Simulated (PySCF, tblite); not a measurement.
**C5H8BCl: geometry, infrared bands and NMR shifts**

Aim: predict the infrared bands and NMR shifts of C5H8BCl (`C=C/C(BCl)=C/C`).

Programs: tblite 0.8.0 and PySCF 2.14.0, with density-fitted response routines of our own. Each step states its level of theory. These are calculated values for one molecule in the gas phase, unless marked as measured. Atoms are numbered from 0 throughout.

**1. The starting structure**

15 atoms, charge 0, multiplicity 1; geometry from: force field or distance geometry start.

Bonds of the start (Å): C0–C1 1.32, C1–C2 1.50, C2–B3 1.60, B3–Cl4 1.84, C2–C5 1.33, C5–C6 1.51, C0–H7 1.08, C0–H8 1.09, C1–H9 1.10, B3–H10 1.18, C5–H11 1.09, C6–H12 1.12, C6–H13 1.11, C6–H14 1.12.

**2. Relaxing the molecule with GFN2-xTB**

What the job is given:

```
{"job": {"kind": "relax", "xc": "GFN2-xTB", "basis": "xTB"}, "charge": 0, "multiplicity": 1}
C     -2.399000     0.296800    -1.267200
C     -1.641800    -0.123700    -0.276400
C     -0.156400     0.051000    -0.235700
B      0.496600     1.393000    -0.813000
Cl    -0.468900     2.949800    -0.976400
C      0.570600    -0.922900     0.315800
C      2.071300    -0.880200     0.444400
H     -1.986800     0.816300    -2.120200
H     -3.467400     0.103800    -1.245000
H     -2.109100    -0.706500     0.527100
H      1.668900     1.475500    -0.888100
H      0.076300    -1.810000     0.705900
H      2.420800    -1.805700     0.961100
H      2.544500    -0.828700    -0.559100
H      2.376100    -0.000600     1.061600
```

Started as:

```
$ OMP_NUM_THREADS=1 python probes_run.py task.json out
```

This one command runs all jobs of the session in turn.

The program printed:

```text
step      E/eV     max force
  0    -558.55622    1.974
  1    -558.68400    1.555
  2    -558.79102    0.748
  3    -558.82603    0.619
  4    -558.84045    0.409
  5    -558.84609    0.201
  6    -558.84971    0.173
  7    -558.85282    0.167
  8    -558.85423    0.148
  9    -558.85535    0.086
 10    -558.85608    0.066
 11    -558.85672    0.065
 12    -558.85720    0.057
 13    -558.85762    0.052
 14    -558.85804    0.052
 15    -558.85854    0.068
 16    -558.85909    0.072
 17    -558.85959    0.051
 18    -558.85996    0.050
 19    -558.86027    0.047
 20    -558.86062    0.046
 21    -558.86100    0.043
 22    -558.86132    0.040
 23    -558.86153    0.038
 24    -558.86170    0.040
 25    -558.86191    0.037
 26    -558.86213    0.037
 27    -558.86230    0.033
 28    -558.86240    0.024
 29    -558.86250    0.027
 30    -558.86264    0.036
 31    -558.86280    0.039
 32    -558.86296    0.040
 33    -558.86309    0.036
 34    -558.86325    0.034
 35    -558.86350    0.043
 36    -558.86388    0.059
 37    -558.86436    0.061
 38    -558.86489    0.076
 39    -558.86560    0.082
 40    -558.86670    0.101
 41    -558.86840    0.133
 42    -558.87061    0.141
 43    -558.87290    0.123
 44    -558.87447    0.081
 45    -558.87461    0.107
 46    -558.87569    0.102
 47    -558.87620    0.064
 48    -558.87674    0.055
 49    -558.87736    0.055
 50    -558.87805    0.067
 51    -558.87911    0.083
 52    -558.88047    0.093
 53    -558.88194    0.099
 54    -558.88266    0.157
 55    -558.88364    0.141
 56    -558.88460    0.066
 57    -558.88530    0.050
 58    -558.88621    0.058
 59    -558.88671    0.061
 60    -558.88715    0.045
 61    -558.88761    0.037
 62    -558.88807    0.040
 63    -558.88847    0.048
 64    -558.88879    0.049
 65    -558.88908    0.039
 66    -558.88938    0.042
 67    -558.88966    0.048
 68    -558.88992    0.043
 69    -558.89015    0.039
 70    -558.89038    0.041
 71    -558.89062    0.039
 72    -558.89086    0.043
 73    -558.89110    0.044
 74    -558.89135    0.047
 75    -558.89165    0.058
 76    -558.89208    0.064
 77    -558.89262    0.061
 78    -558.89313    0.044
 79    -558.89344    0.039
 80    -558.89361    0.038
 81    -558.89376    0.037
 82    -558.89395    0.037
 83    -558.89421    0.032
 84    -558.89438    0.032
 85    -558.89462    0.042
 86    -558.89496    0.059
 87    -558.89552    0.070
 88    -558.89616    0.068
 89    -558.89665    0.054
 90    -558.89687    0.070
 91    -558.89724    0.046
 92    -558.89760    0.044
 93    -558.89870    0.084
 94    -558.89948    0.095
 95    -558.90006    0.064
 96    -558.90045    0.045
 97    -558.90082    0.041
 98    -558.90100    0.063
 99    -558.90133    0.031
100    -558.90149    0.026
101    -558.90163    0.031
102    -558.90174    0.033
103    -558.90187    0.028
104    -558.90197    0.028
105    -558.90204    0.021
106    -558.90209    0.014
107    -558.90212    0.014
108    -558.90216    0.021
109    -558.90222    0.028
110    -558.90228    0.026
111    -558.90235    0.018
112    -558.90239    0.017
113    -558.90242    0.015
114    -558.90245    0.009
```

Relaxation path: (not every step is listed)

```csv
step,energy from step 0 (eV),largest force (eV/Å)
0,0.0000,1.9743
1,-0.1278,1.5554
2,-0.2348,0.7482
3,-0.2698,0.6192
4,-0.2842,0.4090
5,-0.2899,0.2007
6,-0.2935,0.1728
7,-0.2966,0.1670
8,-0.2980,0.1478
18,-0.3037,0.0504
28,-0.3062,0.0239
38,-0.3087,0.0760
48,-0.3205,0.0550
58,-0.3300,0.0578
68,-0.3337,0.0435
78,-0.3369,0.0438
88,-0.3399,0.0678
98,-0.3448,0.0627
108,-0.3459,0.0208
109,-0.3460,0.0284
110,-0.3461,0.0262
111,-0.3461,0.0178
112,-0.3462,0.0166
113,-0.3462,0.0145
114,-0.3462,0.0086
```

Distances of close pairs at the start and the end, largest changes first:

```csv
bond,before (Å),after (Å),change (Å)
B3–Cl4,1.839,1.698,-0.141
C2–B3,1.600,1.562,-0.039
C1–C2,1.496,1.467,-0.029
C6–H12,1.116,1.090,-0.026
C6–H13,1.111,1.085,-0.026
C6–H14,1.117,1.091,-0.026
C5–C6,1.507,1.487,-0.020
C2–C5,1.335,1.348,+0.013
```

The next job starts from the end point, and lists it.

**3. Vibrational analysis with GFN2-xTB**

What the job is given:

```
{"job": {"kind": "ir", "xc": "GFN2-xTB", "basis": "xTB"}, "charge": 0, "multiplicity": 1}
C     -2.437537     0.358362    -1.224997
C     -1.595788    -0.178109    -0.350758
C     -0.145748     0.040196    -0.316723
B      0.491315     1.278758    -1.022981
Cl    -0.257894     2.799665    -0.925010
C      0.587083    -0.847553     0.384711
C      2.058025    -0.823800     0.601490
H     -2.116123     1.032295    -2.000550
H     -3.491119     0.137766    -1.196427
H     -1.976960    -0.871395     0.390297
H      1.504967     1.223366    -1.614166
H      0.077321    -1.663896     0.887007
H      2.475039    -1.816157     0.431487
H      2.551296    -0.106372    -0.045884
H      2.271709    -0.555134     1.637314
```

The program printed:

```text
mode    cm-1     km/mol
  1      45.3      2.48
  2      90.2      0.45
  3     120.1      0.56
  4     155.1      0.34
  5     224.8      1.24
  6     234.0      0.05
  7     267.0      1.32
  8     393.2      3.38
  9     469.4      1.15
 10     495.0      0.88
 11     647.8      6.47
 12     711.2     18.87
 13     734.8     23.79
 14     823.0     33.86
 15     844.6     18.10
 16     891.2     12.09
 17     988.9      7.76
 18    1010.9     14.33
 19    1019.1     15.75
 20    1022.8     17.00
 21    1079.9    141.59
 22    1121.8      4.46
 23    1212.0     38.36
 24    1291.5     11.19
 25    1343.4      8.05
 26    1397.0      9.25
 27    1412.6      1.96
 28    1466.1     12.12
 29    1474.1     16.52
 30    1621.8    109.12
 31    1674.7      3.99
 32    2586.9     88.17
 33    2983.4     19.25
 34    3010.0     17.99
 35    3016.1     34.51
 36    3031.9     52.03
 37    3073.0     30.54
 38    3108.4     16.11
 39    3131.9     59.70
```

The strongest bands and the atoms that carry them (share of the mass-weighted mode):

```csv
cm⁻¹,km/mol,atoms
823,33.9,"B3 32 %, H11 15 %, H10 14 %"
1080,141.6,"H10 53 %, B3 26 %"
1212,38.4,"C2 35 %, H11 18 %, C1 11 %"
1622,109.1,"C5 50 %, C2 41 %"
2587,88.2,H10 92 %
3016,34.5,"H11 75 %, H12 14 %"
3032,52.0,H9 90 %
3132,59.7,"H7 55 %, H8 34 %"
```

**4. Nuclear shieldings: PBE0/pcSseg-1**

Settings changed since step 3:

```diff
@@ -1,2 +1,2 @@
-{"job": {"kind": "ir", "xc": "GFN2-xTB", "basis": "xTB"}, "charge": 0, "multiplicity": 1}
+{"job": {"kind": "nmr", "xc": "PBE0", "basis": "pcSseg-1"}, "charge": 0, "multiplicity": 1}
 C     -2.437537     0.358362    -1.224997
```

Method: GIAO PBE0/pcSseg-1 NMR shielding, non-relativistic, gas phase.

The program printed:

```text
coarse grid: 13104 points
cycle   1  E = -679.8316518789  dE =  8.004e-01  |g| = 3.749e-01  |ddm| = 3.464e+00
cycle   2  E = -679.8338993737  dE = -2.247e-03  |g| = 3.786e-01  |ddm| = 7.443e-01
cycle   3  E = -679.8710453375  dE = -3.715e-02  |g| = 6.509e-02  |ddm| = 3.900e-01
cycle   4  E = -679.8717499534  dE = -7.046e-04  |g| = 3.955e-02  |ddm| = 8.718e-02
cycle   5  E = -679.8721671813  dE = -4.172e-04  |g| = 4.705e-03  |ddm| = 3.840e-02
cycle   6  E = -679.8721730920  dE = -5.911e-06  |g| = 1.537e-03  |ddm| = 6.928e-03
final grid: 121976 points
cycle   7  E = -679.9113761589  dE = -3.655e-05  |g| = 7.829e-03  |ddm| = 2.884e-02
cycle   8  E = -679.9113701301  dE =  6.029e-06  |g| = 8.944e-03  |ddm| = 1.657e-02
cycle   9  E = -679.9113914943  dE = -2.136e-05  |g| = 1.958e-03  |ddm| = 1.005e-02
cycle  10  E = -679.9113924713  dE = -9.771e-07  |g| = 3.067e-04  |ddm| = 1.916e-03
cycle  11  E = -679.9113924932  dE = -2.188e-08  |g| = 8.476e-05  |ddm| = 3.103e-04
cycle  12  E = -679.9113924945  dE = -1.312e-09  |g| = 3.985e-05  |ddm| = 1.020e-04
cycle  13  E = -679.9113924949  dE = -4.089e-10  |g| = 9.341e-06  |ddm| = 4.057e-05
converged SCF energy = -679.9113924949

GIAO shielding tensors (ppm)
atom      isotropic    diamagn.    paramagn.     s11        s22        s33       span
  0 C       61.512     254.620    -193.108    -46.680     67.801    163.414    210.093
  1 C       38.155     253.729    -215.575    -75.834     51.332    138.966    214.800
  2 C       33.989     258.575    -224.586    -63.192     16.457    148.701    211.892
  3 B       33.519     191.999    -158.480    -18.476      5.865    113.169    131.645
  4 Cl     644.839    1149.047    -504.208    309.749    533.442   1091.326    781.578
  5 C       29.552     255.610    -226.058    -76.722     18.840    146.539    223.261
  6 C      165.880     248.133     -82.253    148.556    163.483    185.602     37.046
  7 H       26.255      32.048      -5.793     22.431     25.802     30.533      8.102
  8 H       26.219      28.851      -2.631     23.987     25.719     28.952      4.965
  9 H       25.248      32.475      -7.227     23.020     24.150     28.575      5.555
 10 H       24.354      29.899      -5.545     21.699     23.437     27.926      6.227
 11 H       25.142      33.767      -8.625     22.335     23.840     29.251      6.916
 12 H       29.758      28.023       1.735     25.999     27.424     35.850      9.851
 13 H       29.327      30.554      -1.228     25.007     29.526     33.447      8.441
 14 H       29.706      28.546       1.159     26.185     27.465     35.466      9.281
```

Run time: 22 s. Hardware: 1 thread of Arm Neoverse V2, shared host; peak memory 0.75 GiB.

The references, computed at this level on geometries of the same kind, shield at (ppm): ¹H TMS 31.72, ¹³C TMS 186.9, ¹¹B BF3·OEt2 100.1, ³⁵Cl HCl 950. Their shielding less the atom's gives the shift. The references are single molecules in the gas phase. Atoms listed in one row are averaged.

```csv
atoms,environment,σ (ppm),δ (ppm),δ scaled to CDCl3
C5,alkene CH,29.6,157.4,151.7
C2,fully substituted alkene carbon,34.0,152.9,147.4
C1,alkene CH,38.2,148.8,143.3
C0,terminal =CH2 carbon,61.5,125.4,120.5
C6,allylic methyl carbon,165.9,21.0,18.6
H10,"hydrogen on a boron bonded to C, Cl",24.35,7.36,–
H11,hydrogen on an alkene CH,25.14,6.58,6.30
H9,hydrogen on an alkene CH,25.25,6.47,6.20
H8,hydrogen on a terminal =CH2 carbon,26.22,5.50,5.29
H7,hydrogen on a terminal =CH2 carbon,26.26,5.46,5.25
"H12, H13, H14",hydrogen on an allylic methyl carbon,29.60,2.12,2.10
B3,"boron bonded to C, Cl, H",33.5,66.5,–
Cl4,chlorine bonded to B,645,305,–
```

The scaled column applies a straight-line fit of computed shieldings to shifts measured in CDCl3, with any fitted terms for Cl, Br or S neighbours (root-mean-square error 0.16 ppm for H, 1.9 ppm for C).

The run also stored atomic charges by several schemes (e):

```csv
atoms,Mulliken,IAO,Hirshfeld,ESP fit
C0,-0.15,-0.32,-0.11,-0.37
C1,-0.16,-0.13,-0.05,-0.21
C2,-0.31,-0.15,-0.09,-0.12
B3,0.37,0.06,0.14,0.32
Cl4,-0.18,-0.02,-0.03,-0.15
C5,-0.21,-0.08,-0.01,0.00
C6,-0.21,-0.43,-0.11,-0.37
```

Mayer bond orders: C0–C1 1.94, C1–C2 1.07, C2–B3 0.97, B3–Cl4 1.19, C2–C5 1.76, C5–C6 1.09.

**5. Outcome**

| quantity | value |
| --- | --- |
| strongest single infrared mode (GFN2-xTB) | 1080 cm⁻¹, 142 km/mol |
| zero-point energy (GFN2-xTB) | 71.8 kcal/mol |
| ¹³C shifts against TMS (PBE0/pcSseg-1) | 157.4, 152.9, 148.8, 125.4, 21.0 ppm |
| ¹H shifts against TMS (PBE0/pcSseg-1, means over atoms taken as alike) | 7.36, 6.58, 6.47, 5.50, 5.46, 2.12 ppm |
| ¹¹B shifts against BF3·OEt2 (PBE0/pcSseg-1) | 66.5 ppm |
| ³⁵Cl shifts against HCl (PBE0/pcSseg-1) | 305 ppm |

In words: The optimisation took 114 steps and gained 0.346 eV; among the close pairs (by a distance rule), B3–Cl4 changed most, from 1.839 to 1.698 Å. No mode is imaginary among the 39: a minimum at this level. The strongest single mode, at 1080 cm⁻¹, moves mainly H10. GFN2-xTB is a fitted tight-binding method: band positions and strengths are rough. Its intensities can rank the bands wrongly. At PBE0/pcSseg-1: Shielding is most anisotropic at Cl4 (span 782 ppm, paramagnetic term -504 ppm).
